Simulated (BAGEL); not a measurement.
# C2H6AlN (Al(NCMe)H3): HF/6-31G(d) (density fitting with qzvpp-jkfit, spherical functions)

What is the vertical ionisation energy of C2H6AlN (Al(NCMe)H3) at HF/6-31G* (density fitting with qzvpp-jkfit, spherical functions)? 

The calculation is run with BAGEL 1.2.2.

2 further runs of the same task are left out: 1 that didn't finish, 1 set aside as unsound or not needed. Runs told in other sessions of the task aren't counted.

**1. Starting point**

C2H6AlN: 10 atoms, total charge 0, spin state singlet. SMILES: `[H][Al]([H])([H])<-[N]#CC`. The shape comes from GFN2-xTB, which is rough for such elements, and wasn't checked as a minimum.

Bond lengths: Al1–N2 1.985 Å, N2–C3 1.145 Å, C3–C4 1.423 Å, C4–H5 1.090 Å, C4–H6 1.090 Å, C4–H7 1.090 Å, Al1–H8 1.570 Å, Al1–H9 1.569 Å, Al1–H10 1.569 Å. Some angles: Al1–N2–C3 178.2°, N2–C3–C4 179.8°, N2–Al1–H8 97.4°, N2–Al1–H9 97.8°, N2–Al1–H10 97.7°, C3–C4–H5 109.5°, C3–C4–H6 109.5°, C3–C4–H7 109.5°, H8–Al1–H9 118.2°, H8–Al1–H10 118.2°.

**2. The energy at HF/6-31G(d) (density fitting with qzvpp-jkfit, spherical functions)**

Input file input.json:

```json
{ "bagel" : [

{
  "title" : "molecule",
  "basis" : "6-31gs.json",
  "df_basis" : "qzvpp-jkfit",
  "angstrom" : true,
  "geometry" : [
    { "atom" : "Al", "xyz" : [       0.000310,       0.006500,      -2.379560 ] },
    { "atom" : "N", "xyz" : [      -0.030830,       0.004850,      -0.394340 ] },
    { "atom" : "C", "xyz" : [      -0.013770,       0.000190,       0.750820 ] },
    { "atom" : "C", "xyz" : [       0.003440,      -0.006390,       2.173660 ] },
    { "atom" : "H", "xyz" : [      -1.019040,      -0.040950,       2.550250 ] },
    { "atom" : "H", "xyz" : [       0.493030,       0.897730,       2.535930 ] },
    { "atom" : "H", "xyz" : [       0.549840,      -0.881010,       2.526910 ] },
    { "atom" : "H", "xyz" : [       1.560420,       0.007590,      -2.557000 ] },
    { "atom" : "H", "xyz" : [      -0.772820,       1.352910,      -2.602760 ] },
    { "atom" : "H", "xyz" : [      -0.770580,      -1.341420,      -2.603900 ] }
  ]
},

{ "title" : "hf" },

{ "title" : "print", "file" : "orbitals.molden", "orbitals" : true }

]}
```

The basis set 6-31G* is read from a file made from the Basis Set Exchange's data (not shown).

Command:

```sh
$ BAGEL_NUM_THREADS=1 BAGEL input.json > input.out
```

The program printed:

```text
* using 1 threads per process

  ===============================================================
  ===============================================================

  *** Geometry ***

  { "atom" : "Al", "xyz" : [      0.000586,      0.012283,     -4.496717 ] },
  { "atom" : "N", "xyz" : [     -0.058260,      0.009165,     -0.745195 ] },
  { "atom" : "C", "xyz" : [     -0.026022,      0.000359,      1.418844 ] },
  { "atom" : "C", "xyz" : [      0.006501,     -0.012075,      4.107622 ] },
  { "atom" : "H", "xyz" : [     -1.925707,     -0.077384,      4.819274 ] },
  { "atom" : "H", "xyz" : [      0.931692,      1.696464,      4.792213 ] },
  { "atom" : "H", "xyz" : [      1.039047,     -1.664868,      4.775168 ] },
  { "atom" : "H", "xyz" : [      2.948766,      0.014343,     -4.832030 ] },
  { "atom" : "H", "xyz" : [     -1.460418,      2.556629,     -4.918504 ] },
  { "atom" : "H", "xyz" : [     -1.456185,     -2.534916,     -4.920658 ] },

  Number of auxiliary basis functions:      463

  Since a DF basis is specified, we compute 2- and 3-index integrals:
    o Being stored without compression. Storage requirement is 0.019 GB

  Number of basis functions:       72
  Number of electrons      :       38

    * METHOD: MOLECULE                             0.21

  *** RHF ***

  === Nuclear Repulsion ===
   133.1234255562

      * DIIS with orbital gradients will be used.

  === RHF iteration (6-31gs.json) ===
      0       -375.37388413          0.02150222           0.05
      1       -375.45573328          0.01973276           0.05
      2       -375.56366463          0.00214604           0.05
      3       -375.56618192          0.00055162           0.05
      4       -375.56632942          0.00012214           0.05
      5       -375.56634013          0.00003224           0.05
      6       -375.56634064          0.00000624           0.05
      7       -375.56634066          0.00000164           0.05
      8       -375.56634066          0.00000054           0.05
      9       -375.56634066          0.00000014           0.05
     10       -375.56634066          0.00000003           0.05
     11       -375.56634066          0.00000001           0.06
    * SCF iteration converged.

    * Permanent dipole moment:
           (    0.000397,     0.008818,    -3.353702) a.u.

    * METHOD: HF                                   0.79

    * METHOD: PRINT                                0.01

  ===============================================================
```

Run time: 1.2 s. Hardware: 1 thread of Arm Neoverse V2, shared host.

**3. The doublet cation, same level**

Input file hf.json:

```json
{ "bagel": [

{
  "title": "molecule",
  "basis": "6-31gs.json",
  "df_basis": "qzvpp-jkfit",
  "angstrom": "true",
  "geometry": [
    { "atom": "Al", "xyz": [    0.000310,    0.006500,   -2.379560 ] },
    { "atom": "N", "xyz": [   -0.030830,    0.004850,   -0.394340 ] },
    { "atom": "C", "xyz": [   -0.013770,    0.000190,    0.750820 ] },
    { "atom": "C", "xyz": [    0.003440,   -0.006390,    2.173660 ] },
    { "atom": "H", "xyz": [   -1.019040,   -0.040950,    2.550250 ] },
    { "atom": "H", "xyz": [    0.493030,    0.897730,    2.535930 ] },
    { "atom": "H", "xyz": [    0.549840,   -0.881010,    2.526910 ] },
    { "atom": "H", "xyz": [    1.560420,    0.007590,   -2.557000 ] },
    { "atom": "H", "xyz": [   -0.772820,    1.352910,   -2.602760 ] },
    { "atom": "H", "xyz": [   -0.770580,   -1.341420,   -2.603900 ] }
  ]
},
{ "title": "uhf", "charge": 1, "nopen": 1 },
{ "title": "print", "file": "orbitals.molden", "orbitals": "true" }

]}
```

The basis set 6-31G* is read from a file made from the Basis Set Exchange's data (not shown).

Command:

```sh
$ BAGEL_NUM_THREADS=1 BAGEL hf.json > hf.out
```

The program printed:

```text
* using 1 threads per process

  ===============================================================
  ===============================================================

  *** Geometry ***

  { "atom" : "Al", "xyz" : [      0.000586,      0.012283,     -4.496717 ] },
  { "atom" : "N", "xyz" : [     -0.058260,      0.009165,     -0.745195 ] },
  { "atom" : "C", "xyz" : [     -0.026022,      0.000359,      1.418844 ] },
  { "atom" : "C", "xyz" : [      0.006501,     -0.012075,      4.107622 ] },
  { "atom" : "H", "xyz" : [     -1.925707,     -0.077384,      4.819274 ] },
  { "atom" : "H", "xyz" : [      0.931692,      1.696464,      4.792213 ] },
  { "atom" : "H", "xyz" : [      1.039047,     -1.664868,      4.775168 ] },
  { "atom" : "H", "xyz" : [      2.948766,      0.014343,     -4.832030 ] },
  { "atom" : "H", "xyz" : [     -1.460418,      2.556629,     -4.918504 ] },
  { "atom" : "H", "xyz" : [     -1.456185,     -2.534916,     -4.920658 ] },

  Number of auxiliary basis functions:      463

  Since a DF basis is specified, we compute 2- and 3-index integrals:
    o Being stored without compression. Storage requirement is 0.019 GB

  Number of basis functions:       72
  Number of electrons      :       38

    * METHOD: MOLECULE                             0.21

  *** Open-shell HF ***

  === Nuclear Repulsion ===
   133.1234255562

      * DIIS with orbital gradients will be used.

  === UHF iteration (6-31gs.json) ===
      0       -375.04620353          0.03974343           0.10
      1       -375.14645695          0.03351115           0.10
      2       -375.17316320          0.02797225           0.10
      3       -375.23221115          0.00206785           0.10
      4       -375.23391079          0.00093716           0.11
      5       -375.23444387          0.00050581           0.10
      6       -375.23464397          0.00018193           0.10
      7       -375.23468576          0.00008779           0.11
      8       -375.23471226          0.00005754           0.10
      9       -375.23472013          0.00005359           0.11
     10       -375.23472503          0.00005129           0.11
     11       -375.23473473          0.00004789           0.10
     12       -375.23474977          0.00003993           0.10
     13       -375.23476816          0.00002704           0.10
     14       -375.23477359          0.00001778           0.10
     15       -375.23477732          0.00001093           0.10
     16       -375.23477738          0.00000511           0.10
     17       -375.23477751          0.00000385           0.10
     18       -375.23477766          0.00000300           0.10
     19       -375.23477777          0.00000159           0.10
     20       -375.23477784          0.00000070           0.10
     21       -375.23477786          0.00000056           0.10
     22       -375.23477788          0.00000048           0.10
     23       -375.23477791          0.00000041           0.11
     24       -375.23477795          0.00000025           0.10
     25       -375.23477796          0.00000017           0.11
     26       -375.23477797          0.00000015           0.11
     27       -375.23477797          0.00000008           0.10
     28       -375.23477797          0.00000004           0.11
     29       -375.23477797          0.00000003           0.11
     30       -375.23477797          0.00000003           0.11
     31       -375.23477797          0.00000003           0.11
     32       -375.23477797          0.00000002           0.11
     33       -375.23477797          0.00000002           0.11
     34       -375.23477797          0.00000002           0.11
     35       -375.23477797          0.00000001           0.11
     36       -375.23477797          0.00000001           0.11
    * SCF iteration converged.

    * S^2 (UHF) is 0.7721

    * Permanent dipole moment:
           (   -1.119934,     0.003728,    -0.245181) a.u.

    * METHOD: UHF                                  4.02

    * METHOD: PRINT                                0.01

  ===============================================================
```

It took 4.5 s on 1 thread of Arm Neoverse V2, shared host.

**4. Outcome**

At HF/6-31G* (density fitting with qzvpp-jkfit, spherical functions):

```
                                          quantity          value
                     singlet C2H6AlN: total energy  -375.56634 Eh
                    singlet C2H6AlN: dipole moment         8.52 D
                      singlet C2H6AlN: HOMO energy      -10.18 eV
                      singlet C2H6AlN: LUMO energy        3.62 eV
                    singlet C2H6AlN: HOMO–LUMO gap       13.80 eV
                      doublet cation: total energy  -375.23478 Eh
                              doublet cation: ⟨S²⟩          0.772
vertical ionisation energy (to the doublet cation)       9.022 eV
```

What this shows: Removing an electron at fixed nuclei costs 9.02 eV (208 kcal/mol). The negative HOMO energy of the first species, 10.18 eV, lies 1.16 eV above that difference.
